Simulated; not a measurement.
Born–Oppenheimer molecular dynamics of a periodic cell of 19 atoms, K$_{7}$Pt$_{4}$S$_{8}$ (host K2PtS2, host structure Immm, one K atom removed), cell charge -1. It goes on from the last frame of an earlier run, with new velocities.

Computed with DFT PBE, scalar-relativistic, plane waves, PAW. Settings: cutoff 420 eV, k mesh 2x2x1, fermi-dirac smearing 0.05 eV, no spin polarisation.

- ensemble: NVE (velocity Verlet)
- time step: 3 fs
- steps asked: 400
- starting velocities drawn for: 910 K
- seed: 807378

Frames 3 fs apart, positions in Å, forces in eV/Å.

Velocities at 450.0 fs (Å/ps):

```
K -5.05 -2.21 -3.41
K 0.12 4.43 -3.02
Pt 0.88 -0.56 0.30
S 1.58 -3.17 -4.73
S -1.99 -4.39 2.67
K -2.06 -2.43 1.93
Pt 0.87 -0.83 -2.09
S 2.74 6.29 0.90
S 1.24 -0.33 0.66
K 1.71 -2.07 -1.02
K 2.33 2.13 2.04
Pt -0.37 1.07 -2.64
S 4.46 -6.39 -1.24
S -0.36 -10.74 -4.34
K -5.09 3.82 2.85
K 0.50 9.48 0.57
Pt -1.76 -0.58 4.47
S -6.46 2.06 1.02
S 10.29 6.11 4.88
```

```xyz
19
Lattice="7.2373 0.0000 0.0000 0.0000 7.0982 0.0000 0.0000 0.0000 9.4121" Properties=species:S:1:pos:R:3:forces:R:3 time_fs=450.0 energy_less_start_eV=0.354 T=758
K -0.255 3.615 1.661 0.03 0.02 0.39
K 1.716 -0.195 3.196 0.04 0.21 -0.36
Pt 0.143 -0.078 0.117 0.31 1.20 -0.36
S -0.172 2.071 4.446 -0.12 -0.03 0.12
S 1.983 1.544 -0.037 -0.57 -0.53 0.00
K 3.466 2.743 2.032 0.57 0.58 0.09
Pt 3.751 -0.059 -0.274 -0.26 0.57 1.42
S 3.393 2.174 4.908 0.57 -0.91 0.09
S 5.607 1.494 -0.244 -0.18 0.02 -0.10
K 1.679 0.223 6.768 0.21 -0.17 -0.67
K 3.967 3.753 7.529 -0.22 -0.19 0.54
Pt 1.570 3.596 4.640 1.13 1.02 0.67
S 1.910 5.443 0.391 0.73 0.71 -0.54
S 3.430 5.184 4.944 0.14 -0.37 -0.10
K 5.645 0.074 6.430 -0.59 0.18 -0.41
K 0.474 3.723 7.750 -0.38 -0.04 -0.43
Pt 5.335 3.622 4.792 -1.43 0.21 -0.22
S 5.585 5.704 -0.214 -0.20 -1.95 0.09
S -0.180 5.201 4.738 0.21 -0.52 -0.23
19
Lattice="7.2373 0.0000 0.0000 0.0000 7.0982 0.0000 0.0000 0.0000 9.4121" Properties=species:S:1:pos:R:3:forces:R:3 time_fs=453.0 energy_less_start_eV=0.381 T=746
K -0.270 3.608 1.651 0.06 0.04 0.42
K 1.716 -0.181 3.187 0.07 0.18 -0.35
Pt 0.146 -0.079 0.117 0.21 0.97 -0.38
S -0.167 2.061 4.431 -0.20 0.09 0.17
S 1.976 1.530 -0.029 -0.55 -0.46 -0.03
K 3.461 2.736 2.038 0.57 0.59 0.06
Pt 3.754 -0.062 -0.280 -0.45 0.72 1.46
S 3.401 2.192 4.911 0.50 -1.11 0.11
S 5.611 1.493 -0.242 -0.18 0.01 -0.09
K 1.685 0.216 6.764 0.19 -0.15 -0.67
K 3.974 3.760 7.535 -0.25 -0.21 0.54
Pt 1.569 3.600 4.632 1.18 0.84 0.68
S 1.924 5.425 0.386 0.62 0.84 -0.52
S 3.429 5.151 4.931 0.16 -0.06 -0.06
K 5.629 0.086 6.438 -0.53 0.15 -0.48
K 0.475 3.752 7.751 -0.38 -0.09 -0.46
Pt 5.330 3.620 4.805 -1.04 0.34 -0.34
S 5.565 5.707 -0.211 0.18 -2.02 0.12
S -0.149 5.219 4.753 -0.16 -0.66 -0.20
19
Lattice="7.2373 0.0000 0.0000 0.0000 7.0982 0.0000 0.0000 0.0000 9.4121" Properties=species:S:1:pos:R:3:forces:R:3 time_fs=456.0 energy_less_start_eV=0.430 T=725
K -0.285 3.602 1.642 0.08 0.06 0.45
K 1.716 -0.167 3.177 0.09 0.15 -0.34
Pt 0.148 -0.080 0.118 0.08 0.72 -0.40
S -0.163 2.052 4.418 -0.27 0.19 0.23
S 1.968 1.514 -0.021 -0.50 -0.38 -0.05
K 3.457 2.731 2.044 0.57 0.59 0.02
Pt 3.756 -0.064 -0.285 -0.63 0.85 1.50
S 3.412 2.206 4.914 0.40 -1.28 0.12
S 5.614 1.492 -0.241 -0.18 -0.01 -0.09
K 1.690 0.209 6.759 0.17 -0.12 -0.66
K 3.980 3.765 7.543 -0.28 -0.23 0.54
Pt 1.569 3.603 4.625 1.23 0.62 0.69
S 1.940 5.409 0.380 0.50 0.95 -0.50
S 3.429 5.119 4.918 0.17 0.26 -0.02
K 5.612 0.098 6.445 -0.46 0.12 -0.54
K 0.475 3.780 7.751 -0.38 -0.14 -0.48
Pt 5.324 3.619 4.818 -0.67 0.42 -0.45
S 5.546 5.705 -0.207 0.56 -2.02 0.16
S -0.118 5.235 4.766 -0.49 -0.75 -0.17
19
Lattice="7.2373 0.0000 0.0000 0.0000 7.0982 0.0000 0.0000 0.0000 9.4121" Properties=species:S:1:pos:R:3:forces:R:3 time_fs=459.0 energy_less_start_eV=0.495 T=697
K -0.300 3.595 1.634 0.11 0.07 0.47
K 1.717 -0.153 3.166 0.11 0.11 -0.33
Pt 0.151 -0.081 0.118 -0.07 0.46 -0.42
S -0.160 2.043 4.405 -0.32 0.29 0.28
S 1.958 1.498 -0.014 -0.43 -0.27 -0.07
K 3.454 2.727 2.050 0.56 0.59 -0.02
Pt 3.758 -0.066 -0.290 -0.78 0.95 1.53
S 3.423 2.217 4.918 0.27 -1.44 0.13
S 5.616 1.491 -0.239 -0.17 -0.04 -0.08
K 1.697 0.202 6.752 0.15 -0.10 -0.65
K 3.985 3.770 7.553 -0.31 -0.26 0.53
Pt 1.569 3.607 4.618 1.27 0.36 0.69
S 1.957 5.396 0.373 0.39 1.04 -0.46
S 3.429 5.086 4.904 0.19 0.60 0.02
K 5.594 0.110 6.451 -0.40 0.09 -0.59
K 0.475 3.808 7.750 -0.38 -0.19 -0.49
Pt 5.317 3.617 4.831 -0.32 0.47 -0.56
S 5.528 5.698 -0.203 0.90 -1.95 0.19
S -0.089 5.249 4.780 -0.78 -0.78 -0.15
19
Lattice="7.2373 0.0000 0.0000 0.0000 7.0982 0.0000 0.0000 0.0000 9.4121" Properties=species:S:1:pos:R:3:forces:R:3 time_fs=462.0 energy_less_start_eV=0.568 T=666
K -0.314 3.589 1.627 0.15 0.09 0.49
K 1.718 -0.138 3.154 0.13 0.07 -0.31
Pt 0.154 -0.082 0.119 -0.22 0.19 -0.45
S -0.157 2.035 4.393 -0.34 0.38 0.33
S 1.948 1.482 -0.006 -0.33 -0.15 -0.09
K 3.452 2.724 2.056 0.54 0.58 -0.07
Pt 3.760 -0.067 -0.294 -0.88 1.00 1.55
S 3.436 2.225 4.921 0.12 -1.57 0.13
S 5.618 1.490 -0.238 -0.17 -0.07 -0.08
K 1.703 0.195 6.744 0.14 -0.07 -0.64
K 3.990 3.775 7.563 -0.35 -0.30 0.50
Pt 1.570 3.612 4.611 1.29 0.09 0.69
S 1.976 5.385 0.364 0.29 1.11 -0.43
S 3.429 5.056 4.891 0.19 0.95 0.07
K 5.575 0.123 6.455 -0.33 0.05 -0.63
K 0.473 3.835 7.749 -0.38 -0.24 -0.51
Pt 5.311 3.616 4.844 0.02 0.48 -0.65
S 5.513 5.685 -0.199 1.17 -1.82 0.22
S -0.062 5.260 4.793 -1.02 -0.78 -0.14
19
Lattice="7.2373 0.0000 0.0000 0.0000 7.0982 0.0000 0.0000 0.0000 9.4121" Properties=species:S:1:pos:R:3:forces:R:3 time_fs=465.0 energy_less_start_eV=0.643 T=634
K -0.329 3.583 1.622 0.18 0.10 0.51
K 1.720 -0.124 3.142 0.14 0.03 -0.29
Pt 0.157 -0.082 0.119 -0.37 -0.08 -0.47
S -0.156 2.028 4.381 -0.35 0.46 0.38
S 1.936 1.464 0.001 -0.20 -0.01 -0.10
K 3.451 2.723 2.062 0.52 0.57 -0.11
Pt 3.761 -0.068 -0.297 -0.92 0.99 1.58
S 3.448 2.228 4.926 -0.05 -1.65 0.12
S 5.620 1.489 -0.237 -0.17 -0.10 -0.07
K 1.710 0.188 6.734 0.12 -0.04 -0.62
K 3.994 3.779 7.574 -0.38 -0.33 0.47
Pt 1.571 3.616 4.604 1.29 -0.20 0.70
S 1.995 5.378 0.355 0.18 1.15 -0.39
S 3.430 5.028 4.878 0.19 1.27 0.11
K 5.555 0.136 6.458 -0.27 0.02 -0.66
K 0.471 3.862 7.745 -0.38 -0.29 -0.51
Pt 5.304 3.615 4.856 0.34 0.47 -0.74
S 5.501 5.668 -0.194 1.34 -1.60 0.25
S -0.037 5.270 4.805 -1.21 -0.76 -0.14
19
Lattice="7.2373 0.0000 0.0000 0.0000 7.0982 0.0000 0.0000 0.0000 9.4121" Properties=species:S:1:pos:R:3:forces:R:3 time_fs=468.0 energy_less_start_eV=0.711 T=605
K -0.342 3.577 1.617 0.22 0.11 0.52
K 1.721 -0.109 3.128 0.14 -0.01 -0.27
Pt 0.160 -0.082 0.119 -0.52 -0.34 -0.48
S -0.155 2.023 4.371 -0.35 0.52 0.42
S 1.924 1.447 0.009 -0.05 0.14 -0.11
K 3.452 2.723 2.068 0.50 0.56 -0.16
Pt 3.762 -0.068 -0.300 -0.89 0.93 1.59
S 3.460 2.226 4.930 -0.22 -1.70 0.11
S 5.621 1.488 -0.237 -0.16 -0.14 -0.07
K 1.717 0.180 6.723 0.10 -0.01 -0.59
K 3.998 3.782 7.587 -0.43 -0.37 0.42
Pt 1.573 3.620 4.598 1.27 -0.47 0.70
S 2.015 5.373 0.344 0.08 1.16 -0.34
S 3.432 5.003 4.865 0.18 1.57 0.15
K 5.535 0.148 6.460 -0.20 -0.01 -0.68
K 0.468 3.889 7.741 -0.37 -0.33 -0.51
Pt 5.298 3.615 4.869 0.64 0.43 -0.81
S 5.493 5.646 -0.188 1.42 -1.32 0.26
S -0.016 5.277 4.817 -1.36 -0.72 -0.14
19
Lattice="7.2373 0.0000 0.0000 0.0000 7.0982 0.0000 0.0000 0.0000 9.4121" Properties=species:S:1:pos:R:3:forces:R:3 time_fs=471.0 energy_less_start_eV=0.770 T=580
K -0.356 3.572 1.613 0.26 0.11 0.54
K 1.723 -0.094 3.115 0.13 -0.05 -0.24
Pt 0.162 -0.083 0.118 -0.66 -0.60 -0.49
S -0.156 2.018 4.362 -0.34 0.58 0.46
S 1.912 1.430 0.015 0.12 0.31 -0.13
K 3.454 2.724 2.073 0.48 0.55 -0.20
Pt 3.763 -0.068 -0.302 -0.80 0.82 1.61
S 3.472 2.220 4.935 -0.37 -1.69 0.09
S 5.622 1.486 -0.236 -0.15 -0.17 -0.07
K 1.724 0.173 6.711 0.08 0.01 -0.55
K 4.000 3.785 7.600 -0.47 -0.41 0.36
Pt 1.576 3.624 4.592 1.24 -0.73 0.71
S 2.035 5.372 0.333 -0.03 1.15 -0.30
S 3.434 4.983 4.853 0.16 1.82 0.19
K 5.514 0.161 6.460 -0.14 -0.05 -0.69
K 0.464 3.914 7.736 -0.36 -0.38 -0.51
Pt 5.292 3.614 4.880 0.91 0.38 -0.88
S 5.488 5.620 -0.182 1.40 -0.97 0.27
S 0.001 5.283 4.829 -1.47 -0.67 -0.16
19
Lattice="7.2373 0.0000 0.0000 0.0000 7.0982 0.0000 0.0000 0.0000 9.4121" Properties=species:S:1:pos:R:3:forces:R:3 time_fs=474.0 energy_less_start_eV=0.816 T=560
K -0.368 3.567 1.611 0.30 0.10 0.55
K 1.725 -0.080 3.101 0.12 -0.10 -0.21
Pt 0.164 -0.084 0.118 -0.80 -0.84 -0.50
S -0.157 2.016 4.354 -0.31 0.62 0.49
S 1.900 1.414 0.022 0.30 0.48 -0.14
K 3.456 2.726 2.078 0.46 0.53 -0.23
Pt 3.763 -0.068 -0.303 -0.66 0.67 1.62
S 3.483 2.209 4.940 -0.50 -1.61 0.06
S 5.622 1.483 -0.236 -0.15 -0.19 -0.06
K 1.732 0.166 6.698 0.06 0.03 -0.51
K 4.001 3.786 7.614 -0.51 -0.45 0.29
Pt 1.579 3.628 4.587 1.19 -0.95 0.73
S 2.055 5.374 0.320 -0.14 1.11 -0.25
S 3.436 4.968 4.841 0.14 2.01 0.22
K 5.493 0.173 6.459 -0.08 -0.08 -0.70
K 0.459 3.939 7.729 -0.34 -0.42 -0.50
Pt 5.287 3.614 4.892 1.14 0.31 -0.93
S 5.487 5.592 -0.175 1.31 -0.59 0.27
S 0.015 5.287 4.840 -1.55 -0.64 -0.19
19
Lattice="7.2373 0.0000 0.0000 0.0000 7.0982 0.0000 0.0000 0.0000 9.4121" Properties=species:S:1:pos:R:3:forces:R:3 time_fs=477.0 energy_less_start_eV=0.847 T=547
K -0.381 3.561 1.610 0.35 0.09 0.57
K 1.728 -0.065 3.086 0.11 -0.14 -0.18
Pt 0.166 -0.085 0.117 -0.91 -1.06 -0.51
S -0.159 2.014 4.348 -0.28 0.65 0.52
S 1.888 1.399 0.028 0.48 0.66 -0.16
K 3.460 2.729 2.082 0.44 0.52 -0.26
Pt 3.763 -0.067 -0.303 -0.49 0.51 1.62
S 3.492 2.195 4.945 -0.60 -1.48 0.02
S 5.622 1.480 -0.236 -0.13 -0.21 -0.06
K 1.740 0.158 6.683 0.05 0.06 -0.47
K 4.002 3.787 7.629 -0.55 -0.49 0.22
Pt 1.582 3.631 4.581 1.14 -1.14 0.75
S 2.074 5.379 0.307 -0.25 1.04 -0.21
S 3.439 4.958 4.830 0.10 2.13 0.25
K 5.472 0.185 6.456 -0.02 -0.12 -0.69
K 0.454 3.962 7.722 -0.32 -0.46 -0.48
Pt 5.281 3.613 4.903 1.31 0.23 -0.97
S 5.490 5.562 -0.167 1.17 -0.19 0.26
S 0.024 5.289 4.851 -1.58 -0.61 -0.22
19
Lattice="7.2373 0.0000 0.0000 0.0000 7.0982 0.0000 0.0000 0.0000 9.4121" Properties=species:S:1:pos:R:3:forces:R:3 time_fs=480.0 energy_less_start_eV=0.863 T=540
K -0.392 3.556 1.610 0.39 0.07 0.58
K 1.731 -0.051 3.071 0.09 -0.18 -0.14
Pt 0.167 -0.086 0.116 -1.01 -1.25 -0.51
S -0.162 2.015 4.343 -0.24 0.68 0.55
S 1.879 1.386 0.033 0.65 0.82 -0.18
K 3.465 2.734 2.086 0.42 0.51 -0.28
Pt 3.762 -0.066 -0.303 -0.30 0.35 1.61
S 3.500 2.176 4.950 -0.67 -1.28 -0.03
S 5.621 1.477 -0.236 -0.12 -0.22 -0.05
K 1.747 0.151 6.667 0.03 0.08 -0.42
K 4.000 3.786 7.644 -0.58 -0.52 0.14
Pt 1.586 3.634 4.577 1.07 -1.27 0.77
S 2.093 5.386 0.293 -0.38 0.94 -0.16
S 3.442 4.954 4.819 0.07 2.16 0.28
K 5.450 0.198 6.451 0.03 -0.15 -0.67
K 0.448 3.985 7.713 -0.29 -0.50 -0.46
Pt 5.277 3.613 4.913 1.43 0.15 -1.00
S 5.496 5.532 -0.158 1.00 0.20 0.24
S 0.029 5.289 4.862 -1.58 -0.59 -0.27
19
Lattice="7.2373 0.0000 0.0000 0.0000 7.0982 0.0000 0.0000 0.0000 9.4121" Properties=species:S:1:pos:R:3:forces:R:3 time_fs=483.0 energy_less_start_eV=0.865 T=539
K -0.402 3.552 1.612 0.44 0.05 0.60
K 1.734 -0.037 3.055 0.07 -0.21 -0.11
Pt 0.168 -0.089 0.115 -1.07 -1.40 -0.51
S -0.166 2.018 4.339 -0.20 0.69 0.57
S 1.870 1.375 0.038 0.79 0.96 -0.21
K 3.470 2.740 2.089 0.40 0.50 -0.29
Pt 3.762 -0.065 -0.302 -0.11 0.22 1.60
S 3.506 2.153 4.955 -0.71 -1.02 -0.08
S 5.620 1.473 -0.236 -0.10 -0.22 -0.04
K 1.755 0.144 6.651 0.00 0.09 -0.37
K 3.998 3.784 7.660 -0.61 -0.56 0.06
Pt 1.591 3.636 4.572 1.00 -1.35 0.81
S 2.111 5.397 0.279 -0.51 0.82 -0.11
S 3.446 4.955 4.809 0.03 2.12 0.30
K 5.429 0.209 6.445 0.09 -0.19 -0.64
K 0.441 4.007 7.704 -0.26 -0.54 -0.43
Pt 5.273 3.613 4.923 1.48 0.07 -1.03
S 5.505 5.502 -0.149 0.81 0.56 0.22
S 0.030 5.288 4.871 -1.55 -0.60 -0.33
```

Of the whole run (1200 fs, mean temperature of the second half 753 K): The conserved energy stayed within 0.15 meV per atom of its start (net change 0.029 meV per atom), so the integration is sound. A run of 1.2 ps of so small a system gives no equilibrium averages. Limits of this set-up: coarse k mesh, charged cell in a uniform background, uncorrected.

Run time: 30 min on 2 threads of Arm Neoverse V1 (shared host), peak memory 1.1 GiB.
